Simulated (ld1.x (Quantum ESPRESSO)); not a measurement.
# Einsteinium: generating and testing a TM potential

Task: generate the file, and judge it by its errors in other configurations, its logarithmic derivatives, its ghosts and its cutoff.

Method: ld1.x (Quantum ESPRESSO) 7.5, PBE, scalar-relativistic.

**1. The atom and the settings**

Typed settings, in words:

| Quantity | Value |
| --- | --- |
| element | einsteinium (Es, Z = 99) |
| type | norm-conserving Troullier–Martins (Kleinman–Bylander form) |
| frozen core | [Xe] 4f14 5d10 |
| valence charge | 21 |
| reference configuration | 5f11 6s2 6p6 6d0 7s1 7p0 (charge +1) |
| partial waves | 6p (bound): rc 1.85 bohr; 6d (bound, empty): rc 3.55 bohr; 5f (bound): rc 0.85 bohr; 6s (bound): rc 1.60 bohr |
| occupied shells without a wave | 7s |
| local potential | the s channel |
| core correction | a·sin(br)/r model core inside 0.80 bohr |

**2. The generation run**

Es.in

```
 &input
   title='Es', zed=99., rel=1, dft='PBE', iswitch=3,
   config='[Rn] 5f11 6d0 7s1 7p0',
   nld=4, rlderiv=3.85, eminld=-7.0, emaxld=5.0, deld=0.02
 /
 &inputp
   pseudotype=2, tm=.true., lloc=0,
   nlcc=.true., rcore=0.80,
   file_pseudopw='Es.UPF', file_wfcaegen='ae.wfc', file_wfcncgen='nc.wfc', file_beta='beta', file_chi='chi'
 /
4
6P  2  1   6.00   0.00  1.85  1.85  0.0
6D  3  2   0.00   0.00  3.55  3.55  0.0
5F  4  3  11.00   0.00  0.85  0.85  0.0
6S  1  0   2.00   0.00  1.60  1.60  0.0
 &test
   configts(1)='5f11 6s2 6p6 6d0 7s1 7p0'
 /
```

On the command line:

```bash
$ ld1.x < Es.in > Es.out
```

Output in Es.out (without the banner and most projector matrices):

```text
     Program LD1 v.7.5
     --------------------------- All-electron run ----------------------------

     Es
     scalar relativistic calculation

     atomic number is 99.00
     dft =PBE   lsd =0 sic =0 latt =0  beta=0.20 tr2=1.0E-14
     Exchange-correlation= PBE
                           (   1   4   3   4   0   0   0)
     mesh =1297 r(mesh) =  99.97100 a.u. xmin = -7.00 dx = 0.01250
     1 Ry =  13.60569312 eV, c = 137.03599908

     n l     nl                  e(Ry)          e(Ha)          e(eV)
     1 0     1S 1( 2.00)    -10244.4368     -5122.2184   -139382.6627
     2 0     2S 1( 2.00)     -1971.6748      -985.8374    -26826.0023
     2 1     2P 1( 6.00)     -1588.1257      -794.0629    -21607.5513
     3 0     3S 1( 2.00)      -509.5021      -254.7510     -6932.1292
     3 1     3P 1( 6.00)      -404.9602      -202.4801     -5509.7644
     4 0     4S 1( 2.00)      -135.5036       -67.7518     -1843.6211
     4 1     4P 1( 6.00)      -101.5121       -50.7560     -1381.1422
     3 2     3D 1(10.00)      -325.2163      -162.6081     -4424.7927
     5 0     5S 1( 2.00)       -31.3358       -15.6679      -426.3459
     5 1     5P 1( 6.00)       -20.4922       -10.2461      -278.8099
     4 2     4D 1(10.00)       -71.1372       -35.5686      -967.8712
     6 0     6S 1( 2.00)        -4.7728        -2.3864       -64.9375
     5 2     5D 1(10.00)       -10.1562        -5.0781      -138.1816
     4 3     4F 1(14.00)       -40.2219       -20.1110      -547.2469
     6 1     6P 1( 6.00)        -2.2994        -1.1497       -31.2846
     5 3     5F 1(11.00)        -0.8273        -0.4136       -11.2556
     6 2     6D 1( 0.00)        -0.4654        -0.2327        -6.3322
     7 0     7S 1( 1.00)        -0.6953        -0.3476        -9.4597
     7 1     7P 1( 0.00)        -0.3771        -0.1885        -5.1303

     final scf error:  6.2E-15 reached in  31 iterations

     Etot =  -67661.560071 Ry,  -33830.780036 Ha, -920582.422552 eV

     Ekin =   82664.806757 Ry,   41332.403379 Ha, 1124711.992812 eV
     Encl = -174104.617870 Ry,  -87052.308935 Ha,-2368814.002030 eV
     Eh   =   24859.028555 Ry,   12429.514278 Ha,  338224.313859 eV
     Exc  =   -1080.777514 Ry,    -540.388757 Ha,  -14704.727193 eV

     normalization and overlap integrals

     s(1S/1S) =  1.000000  <r> =   0.0122  <r2> =    0.0002  r(max) =   0.0070
     s(2S/2S) =  1.000000  <r> =   0.0510  <r2> =    0.0031  r(max) =   0.0431
     s(2P/2P) =  1.000000  <r> =   0.0487  <r2> =    0.0029  r(max) =   0.0375
     s(3S/3S) =  1.000000  <r> =   0.1320  <r2> =    0.0200  r(max) =   0.1215
     s(3P/3P) =  1.000000  <r> =   0.1382  <r2> =    0.0222  r(max) =   0.1262
     s(4S/4S) =  1.000000  <r> =   0.2837  <r2> =    0.0908  r(max) =   0.2705
     s(4P/4P) =  1.000000  <r> =   0.3093  <r2> =    0.1086  r(max) =   0.2952
     s(3D/3D) =  1.000000  <r> =   0.1262  <r2> =    0.0186  r(max) =   0.1046
     s(5S/5S) =  1.000000  <r> =   0.5772  <r2> =    0.3724  r(max) =   0.5515
     s(5P/5P) =  1.000000  <r> =   0.6550  <r2> =    0.4814  r(max) =   0.6172
     s(4D/4D) =  1.000000  <r> =   0.3197  <r2> =    0.1175  r(max) =   0.2952
     s(6S/6S) =  1.000000  <r> =   1.2755  <r2> =    1.8198  r(max) =   1.1675
     s(5D/5D) =  1.000000  <r> =   0.7579  <r2> =    0.6524  r(max) =   0.6907
     s(4F/4F) =  1.000000  <r> =   0.3100  <r2> =    0.1117  r(max) =   0.2541
     s(6P/6P) =  1.000000  <r> =   1.6293  <r2> =    2.9997  r(max) =   1.4260
     s(5F/5F) =  1.000000  <r> =   1.1531  <r2> =    1.6639  r(max) =   0.8436
     s(6D/6D) =  1.000000  <r> =   3.0447  <r2> =   11.0814  r(max) =   2.2364
     s(7S/7S) =  1.000000  <r> =   3.5356  <r2> =   14.0607  r(max) =   3.0568
     s(7P/7P) =  1.000000  <r> =   4.9841  <r2> =   27.9097  r(max) =   4.3379

     ------------------------ End of All-electron run ------------------------

     --------------------- Generating NC pseudopotential ---------------------

      Generating local pot.: lloc=0, matching radius rcloc =   1.6000

      Computing core charge for nlcc:

       r > 0.80 : true rho core
       r < 0.80 : rho core = a sin(br)/r    a=  58.74  b=   3.17

      Integrated core pseudo-charge :  22.21

      Wfc   6P  rcut= 1.831  Using Troullier-Martins method

      Wfc   6D  rcut= 3.507  Using Troullier-Martins method

      Wfc   5F  rcut= 0.844  Using Troullier-Martins method

     ------------------- End of pseudopotential generation -------------------

     [... the all-electron block is printed once more ...]


     Computing logarithmic derivative in   3.85222
     Computing logarithmic derivative in   3.85222
     Computing the partial wave expansion
       no projector for channel:   0
     R is outside the sphere for l=    1 j= 0.00
     R is outside the sphere for l=    2 j= 0.00
     R is outside the sphere for l=    3 j= 0.00

     ---------------------- Testing the pseudopotential ----------------------

     Es
     scalar relativistic calculation

     atomic number is 99.00   valence charge is 21.00
     dft =PBE   lsd =0 sic =0 latt =0  beta=0.20 tr2=1.0E-14
     mesh =1297 r(mesh) =  99.97100 xmin = -7.00 dx = 0.01250

     n l     nl             e AE (Ry)        e PS (Ry)    De AE-PS (Ry)
     4 3     5F   1(11.00)       -0.82727       -0.82654       -0.00073
     1 0     6S   1( 2.00)       -4.77282       -4.77283        0.00001
     2 1     6P   1( 6.00)       -2.29937       -2.29938        0.00001
     3 2     6D   1( 0.00)       -0.46540       -0.46540        0.00000
     2 0     7S   1( 1.00)       -0.69528       -0.71597        0.02070  !
     3 1     7P   1( 0.00)       -0.37707       -0.37888        0.00181

     eps = 8.3E-15  iter = 13

     Etot =  -67661.560071 Ry,  -33830.780036 Ha, -920582.422552 eV
     Etotps =  -347.931191 Ry,    -173.965596 Ha,   -4733.845019 eV

     Ekin =     213.988917 Ry,     106.994458 Ha,    2911.467531 eV
     Encl =    -582.310220 Ry,    -291.155110 Ha,   -7922.734156 eV
     Ehrt =     260.265801 Ry,     130.132900 Ha,    3541.096617 eV
     Ecxc =     -98.454390 Ry,     -49.227195 Ha,   -1339.540212 eV
     (Ecc =     -59.675969 Ry,     -29.837984 Ha,    -811.932921 eV)
     Epseu=    -141.421299 Ry,     -70.710650 Ha,   -1924.134799 eV

     ---------------------- End of pseudopotential test ----------------------
```

It took 2.3 s on 1 thread, shared host. (Generation and the later configuration tests together.)

Partial waves on a coarse radial grid (AE all-electron, PS pseudo):

```tsv
r (bohr)	6p AE	6p PS	6s AE	6s PS
0.178	0.1529	0.0207	0.2749	0.0969
0.355	-0.0325	0.0832	-0.2456	0.2136
0.533	-0.4808	0.1906	-0.5234	0.3729
0.710	-0.1817	0.3421	0.1538	0.5846
0.888	0.3160	0.5290	0.7718	0.8245
1.065	0.6833	0.7177	1.0435	1.0053
1.243	0.8730	0.8604	1.0572	1.0413
1.420	0.9237	0.9164	0.9384	0.9373
1.598	0.8886	0.8878	0.7732	0.7732
1.775	0.8082	0.8082	0.6093	0.6093
1.953	0.7084	0.7084	0.4651	0.4651
2.130	0.6063	0.6063	0.3482	0.3482
2.308	0.5094	0.5094	0.2563	0.2563
2.485	0.4229	0.4229	0.1869	0.1869
2.662	0.3477	0.3477	0.1350	0.1350
2.840	0.2834	0.2834	0.0968	0.0968
3.018	0.2296	0.2296	0.0690	0.0690
3.195	0.1854	0.1854	0.0491	0.0491
3.373	0.1489	0.1489	0.0347	0.0347
3.550	0.1193	0.1193	0.0245	0.0245
3.728	0.0952	0.0952	0.0172	0.0172
3.905	0.0758	0.0758	0.0121	0.0121
4.083	0.0602	0.0602	0.0085	0.0085
4.260	0.0477	0.0477	0.0059	0.0059
4.438	0.0377	0.0377	0.0041	0.0041
4.615	0.0298	0.0298	0.0029	0.0029
```

**3. Configuration tests**

Es.test.in

```
 &input
   title='Es', zed=99., rel=1, dft='PBE', iswitch=2,
   config='[Rn] 5f11 6d0 7s1 7p0'
 /
 &test
   file_pseudo='Es.UPF', nconf=8,
   configts(1)='5f11 6s2 6p6 6d0 7s1 7p0',
   configts(2)='5f11 6s2 6p6 6d0 7s2 7p0',
   configts(3)='5f11 6s2 6p6 6d0 7s0 7p0',
   configts(4)='5f10 6s2 6p6 6d0 7s0 7p0',
   configts(5)='5f11 6s2 6p6 6d0.5 7s1.5 7p0',
   configts(6)='5f11 6s1 6p6 6d0 7s2 7p0',
   configts(7)='5f10 6s2 6p6 6d1 7s2 7p0',
   configts(8)='5f11 6s2 6p6 6d0 7s0 7p2'
 /
```

On the command line:

```bash
$ ld1.x < Es.test.in > Es.test.out
```

Es.test.out, the pseudopotential blocks:

```text
     ---------------------- Testing the pseudopotential ----------------------

     Es
     scalar relativistic calculation

     atomic number is 99.00   valence charge is 21.00
     dft =PBE   lsd =0 sic =0 latt =0  beta=0.20 tr2=1.0E-14
     mesh =1297 r(mesh) =  99.97100 xmin = -7.00 dx = 0.01250

     n l     nl             e AE (Ry)        e PS (Ry)    De AE-PS (Ry)
     4 3     5F   1(11.00)       -0.82727       -0.82654       -0.00073
     1 0     6S   1( 2.00)       -4.77282       -4.77283        0.00001
     2 1     6P   1( 6.00)       -2.29937       -2.29938        0.00001
     3 2     6D   1( 0.00)       -0.46540       -0.46540        0.00000
     2 0     7S   1( 1.00)       -0.69528       -0.71597        0.02070  !
     3 1     7P   1( 0.00)       -0.37707       -0.37888        0.00181

     eps = 8.5E-15  iter = 13

     Etot =  -67661.560071 Ry,  -33830.780036 Ha, -920582.422552 eV
     Etotps =  -347.931191 Ry,    -173.965596 Ha,   -4733.845018 eV

     Ekin =     213.988917 Ry,     106.994458 Ha,    2911.467531 eV
     Encl =    -582.310220 Ry,    -291.155110 Ha,   -7922.734157 eV
     Ehrt =     260.265801 Ry,     130.132900 Ha,    3541.096617 eV
     Ecxc =     -98.454390 Ry,     -49.227195 Ha,   -1339.540212 eV
     (Ecc =     -59.675969 Ry,     -29.837984 Ha,    -811.932921 eV)
     Epseu=    -141.421299 Ry,     -70.710650 Ha,   -1924.134798 eV

     ---------------------- End of pseudopotential test ----------------------

     ---------------------- Testing the pseudopotential ----------------------

     Es
     [...]
     n l     nl             e AE (Ry)        e PS (Ry)    De AE-PS (Ry)
     4 3     5F   1(11.00)       -0.33286       -0.31581       -0.01705  !
     1 0     6S   1( 2.00)       -4.27498       -4.25914       -0.01584  !
     2 1     6P   1( 6.00)       -1.80269       -1.78762       -0.01507  !
     3 2     6D   1( 0.00)       -0.04597       -0.03181       -0.01416  !
     2 0     7S   1( 2.00)       -0.29459       -0.29446       -0.00013
     3 1     7P   1( 0.00)       -0.06251       -0.05097       -0.01154  !

     eps = 6.3E-15  iter = 16

     Etot =  -67662.049794 Ry,  -33831.024897 Ha, -920589.085576 eV
     Etotps =  -348.431213 Ry,    -174.215606 Ha,   -4740.648152 eV
     dEtot_ae =      -0.489723 Ry
     dEtot_ps =      -0.500021 Ry,   Delta E=       0.010298 Ry

     [...]
     ---------------------- End of pseudopotential test ----------------------

     ---------------------- Testing the pseudopotential ----------------------

     Es
     [...]
     n l     nl             e AE (Ry)        e PS (Ry)    De AE-PS (Ry)
     4 3     5F   1(11.00)       -1.39829       -1.41652        0.01823  !
     1 0     6S   1( 2.00)       -5.34865       -5.36645        0.01779  !
     2 1     6P   1( 6.00)       -2.87031       -2.88709        0.01678  !
     3 2     6D   1( 0.00)       -0.96080       -0.97781        0.01701  !
     2 0     7S   1( 0.00)       -1.14456       -1.19020        0.04565  !
     3 1     7P   1( 0.00)       -0.73333       -0.76919        0.03586  !

     eps = 1.2E-16  iter = 12

     Etot =  -67660.642798 Ry,  -33830.321399 Ha, -920569.942416 eV
     Etotps =  -346.981950 Ry,    -173.490975 Ha,   -4720.929934 eV
     dEtot_ae =       0.917273 Ry
     dEtot_ps =       0.949241 Ry,   Delta E=      -0.031968 Ry

     [...]
     ---------------------- End of pseudopotential test ----------------------

     ---------------------- Testing the pseudopotential ----------------------

     Es
     [...]
     n l     nl             e AE (Ry)        e PS (Ry)    De AE-PS (Ry)
     4 3     5F   1(10.00)       -2.48922       -2.51319        0.02397  !
     1 0     6S   1( 2.00)       -6.40609       -6.42548        0.01938  !
     2 1     6P   1( 6.00)       -3.84053       -3.85614        0.01561  !
     3 2     6D   1( 0.00)       -1.72349       -1.73848        0.01499  !
     2 0     7S   1( 0.00)       -1.78315       -1.85407        0.07092  !
     3 1     7P   1( 0.00)       -1.25099       -1.30023        0.04924  !

     eps = 3.2E-16  iter = 10

     Etot =  -67658.706263 Ry,  -33829.353131 Ha, -920543.594507 eV
     Etotps =  -345.027854 Ry,    -172.513927 Ha,   -4694.343100 eV
     dEtot_ae =       2.853809 Ry
     dEtot_ps =       2.903337 Ry,   Delta E=      -0.049529 Ry

     [...]
     ---------------------- End of pseudopotential test ----------------------

     ---------------------- Testing the pseudopotential ----------------------

     Es
     [...]
     n l     nl             e AE (Ry)        e PS (Ry)    De AE-PS (Ry)
     4 3     5F   1(11.00)       -0.33203       -0.32325       -0.00878  !
     1 0     6S   1( 2.00)       -4.27293       -4.26462       -0.00832  !
     2 1     6P   1( 6.00)       -1.80214       -1.79364       -0.00850  !
     3 2     6D   1( 0.50)       -0.05075       -0.04079       -0.00996  !
     2 0     7S   1( 1.50)       -0.29893       -0.30322        0.00429
     3 1     7P   1( 0.00)       -0.07008       -0.06117       -0.00891  !

     eps = 4.6E-16  iter = 21

     Etot =  -67661.925770 Ry,  -33830.962885 Ha, -920587.398138 eV
     Etotps =  -348.299997 Ry,    -174.149998 Ha,   -4738.862868 eV
     dEtot_ae =      -0.365699 Ry
     dEtot_ps =      -0.368805 Ry,   Delta E=       0.003106 Ry

     [...]
     ---------------------- End of pseudopotential test ----------------------

     ---------------------- Testing the pseudopotential ----------------------

     Es
     [...]
     n l     nl             e AE (Ry)        e PS (Ry)    De AE-PS (Ry)
     4 3     5F   1(11.00)       -1.21164       -1.18790       -0.02374  !
     1 0     6S   1( 1.00)       -5.14778       -5.12764       -0.02014  !
     2 1     6P   1( 6.00)       -2.61278       -2.59564       -0.01714  !
     3 2     6D   1( 0.00)       -0.62773       -0.61288       -0.01485  !
     2 0     7S   1( 2.00)       -0.80479       -0.82001        0.01522  !
     3 1     7P   1( 0.00)       -0.43421       -0.42690       -0.00731  !

     eps = 7.3E-15  iter = 14

     Etot =  -67657.356366 Ry,  -33828.678183 Ha, -920525.228225 eV
     Etotps =  -343.749051 Ry,    -171.874525 Ha,   -4676.944097 eV
     dEtot_ae =       4.203706 Ry
     dEtot_ps =       4.182141 Ry,   Delta E=       0.021565 Ry

     [...]
     ---------------------- End of pseudopotential test ----------------------

     ---------------------- Testing the pseudopotential ----------------------

     Es
     [...]
     n l     nl             e AE (Ry)        e PS (Ry)    De AE-PS (Ry)
     4 3     5F   1(10.00)       -0.66443       -0.64895       -0.01548  !
     1 0     6S   1( 2.00)       -4.57241       -4.55377       -0.01864  !
     2 1     6P   1( 6.00)       -2.03292       -2.01200       -0.02092  !
     3 2     6D   1( 1.00)       -0.12536       -0.10590       -0.01946  !
     2 0     7S   1( 2.00)       -0.35142       -0.35580        0.00438
     3 1     7P   1( 0.00)       -0.08103       -0.06873       -0.01230  !

     eps = 9.9E-15  iter = 17

     Etot =  -67661.632099 Ry,  -33830.816049 Ha, -920583.402535 eV
     Etotps =  -348.017295 Ry,    -174.008647 Ha,   -4735.016516 eV
     dEtot_ae =      -0.072027 Ry
     dEtot_ps =      -0.086104 Ry,   Delta E=       0.014076 Ry

     [...]
     ---------------------- End of pseudopotential test ----------------------

     ---------------------- Testing the pseudopotential ----------------------

     Es
     [...]
     n l     nl             e AE (Ry)        e PS (Ry)    De AE-PS (Ry)
     4 3     5F   1(11.00)       -0.59265       -0.59602        0.00336
     1 0     6S   1( 2.00)       -4.54084       -4.54394        0.00310
     2 1     6P   1( 6.00)       -2.06529       -2.06744        0.00215
     3 2     6D   1( 0.00)       -0.22010       -0.21763       -0.00247
     2 0     7S   1( 0.00)       -0.44519       -0.46149        0.01630  !
     3 1     7P   1( 2.00)       -0.16732       -0.15669       -0.01064  !

     eps = 8.3E-15  iter = 18

     Etot =  -67661.538625 Ry,  -33830.769312 Ha, -920582.130755 eV
     Etotps =  -347.879606 Ry,    -173.939803 Ha,   -4733.143162 eV
     dEtot_ae =       0.021447 Ry
     dEtot_ps =       0.051585 Ry,   Delta E=      -0.030139 Ry

     [...]
     ---------------------- End of pseudopotential test ----------------------
```

The tests as a table, with energies relative to 5f11 6s2 6p6 6d0 7s1 7p0.

| valence configuration | charge | ΔE all-electron (eV) | error AE − PS (meV) |
| --- | --- | --- | --- |
| 5f11 6s2 6p6 6d0 7s2 7p0 | 0 | -6.663 | +140 |
| 5f11 6s2 6p6 6d0 7s0 7p0 | +2 | 12.480 | -435 |
| 5f10 6s2 6p6 6d0 7s0 7p0 | +3 | 38.828 | -674 |
| 5f11 6s2 6p6 6d0.5 7s1.5 7p0 | 0 | -4.976 | +42 |
| 5f11 6s1 6p6 6d0 7s2 7p0 | +1 | 57.194 | +293 |
| 5f10 6s2 6p6 6d1 7s2 7p0 | 0 | -0.980 | +192 |
| 5f11 6s2 6p6 6d0 7s0 7p2 | 0 | 0.292 | -410 |

**4. Logarithmic derivatives**

Taken from the files of the generation run. The phase is arctan(r·u′/u) with u = r·R, unwrapped, with energies in Ry. A pole is an energy at which the radial function vanishes at the test radius. The pseudo phase is shifted by a multiple of π to meet the all-electron one at the reference energy. Levels narrower than the energy grid can be missing from the poles. The last column is the largest difference on the grid between −1 and +1 Ry.

| channel | radius (bohr) | reference (Ry) | poles AE | poles PS | window around the reference with phases within 0.05 rad (Ry) | largest difference near zero (rad) |
| --- | --- | --- | --- | --- | --- | --- |
| s | 3.85 | -4.77 | 0.02, 4.14 | -0.07, 3.63 | below -1.0 | 0.153 |
| p | 3.85 | -2.30 | -2.28, 1.12 | -2.28, 1.07 | below 2.4 | 0.039 |
| d | 3.85 | -0.47 | -0.15, 2.88 | -0.15, 2.85 | below 4.4 | 0.002 |
| f | 3.85 | -0.83 | -0.82, 1.78 | -0.81, 1.78 | -0.8 to 3.3 | 0.001 |

Phases (rad) along the scan:

```tsv
E (Ry)	s AE	s PS	d AE	d PS
-7.00	1.466	1.466	1.470	1.470
-6.48	1.461	1.461	1.465	1.465
-5.96	1.455	1.455	1.460	1.460
-5.44	1.449	1.449	1.455	1.455
-4.92	1.440	1.440	1.448	1.448
-4.40	1.432	1.432	1.440	1.440
-3.88	1.420	1.420	1.431	1.431
-3.36	1.404	1.404	1.419	1.419
-2.84	1.382	1.382	1.402	1.402
-2.32	1.347	1.347	1.380	1.380
-1.80	1.282	1.282	1.343	1.343
-1.28	1.098	1.089	1.270	1.270
-0.76	-0.499	-0.652	0.940	0.940
-0.24	-1.474	-1.504	-1.492	-1.492
0.28	-1.635	-1.662	-1.779	-1.779
0.80	-1.750	-1.798	-2.155	-2.157
1.32	-1.961	-2.169	-3.975	-3.984
1.84	-3.170	-4.024	-4.513	-4.517
2.36	-4.375	-4.509	-4.644	-4.647
2.88	-4.571	-4.630	-4.712	-4.716
3.40	-4.649	-4.691	-4.767	-4.774
3.92	-4.696	-4.737	-4.830	-4.845
4.44	-4.733	-4.784	-4.945	-5.005
4.96	-4.768	-4.852	-5.449	-6.244
```

**5. Cutoff and ghost test in a Bessel basis**

A separate test, outside the generator: the pseudo-atom's Hamiltonian at the reference potential is diagonalised in spherical Bessel functions j_l(qr) that vanish at 20 bohr, with q² up to the cutoff.

All-electron valence levels (Ry): 6p -2.2994, 7p -0.3771, 6d -0.4654, 5f -0.8273, 6s -4.7728, 7s -0.6953. The lowest levels of each channel (Ry) by cutoff; the last column sums, over occupied levels, occupation times the distance from the level at 400 Ry. A positive value at high cutoff is not a bound level.

```tsv
cutoff (Ry)	p #1	p #2	d #1	f #1	s #1	s #2	Σ f·Δε (mRy)
8	-2.2053	-0.3684	-0.4519	-0.0730	-4.2173	-0.6550	10028.3
18	-2.2534	-0.3747	-0.4654	-0.0736	-4.6606	-0.6957	8805.7
35	-2.2969	-0.3788	-0.4654	-0.0742	-4.7410	-0.7132	8360.2
55	-2.2988	-0.3789	-0.4654	-0.0752	-4.7688	-0.7152	8280.0
90	-2.2995	-0.3789	-0.4654	-0.2691	-4.7723	-0.7159	6136.2
140	-2.2995	-0.3789	-0.4654	-0.7077	-4.7730	-0.7160	1309.8
230	-2.2995	-0.3789	-0.4654	-0.8218	-4.7731	-0.7160	54.7
300	-2.2995	-0.3789	-0.4654	-0.8266	-4.7731	-0.7160	1.6
400	-2.2995	-0.3789	-0.4654	-0.8267	-4.7731	-0.7160	0.0
```

The sum stays within 10 mRy from 300 Ry and within 1 mRy only somewhere over 300 Ry. The sum leaves out empty levels, which can need more. Ghost test: no level below the all-electron spectrum of its channel (p, d, f, s tested).

**6. Outcome**

```
                                                quantity                                   value
               cutoffs for 10 and 1 mRy, occupied levels                  300 Ry and over 300 Ry
                                            bound ghosts                              none found
                       largest miss of a reference level                            282 meV (7s)
                            largest test error (AE − PS)  -674 meV, for 5f10 6s2 6p6 6d0 7s0 7p0
largest phase difference near zero energy, channels read                               0.153 rad
```

Already in the reference configuration the 7s level is off by 282 meV; it has no partial wave or projector of its own. The worst unpolarised test, 5f10 6s2 6p6 6d0 7s0 7p0, is off by 674 meV on 38.8 eV; by total energies transferability rates as poor. It counts as very hard, with 300 Ry needed at the looser tolerance. The tighter tolerance needs over 300 Ry, and converged work needs a cutoff nearer that. The slowest occupied level is 5f: taken alone it needs 300 Ry to come within 1 mRy, against 90 Ry for 6s. The Bessel-basis test finds no level below the valence levels. Of the channels read, s scatters worst near zero energy, by up to 0.15 rad. These are tests on the free atom; a crystal test is still owed.
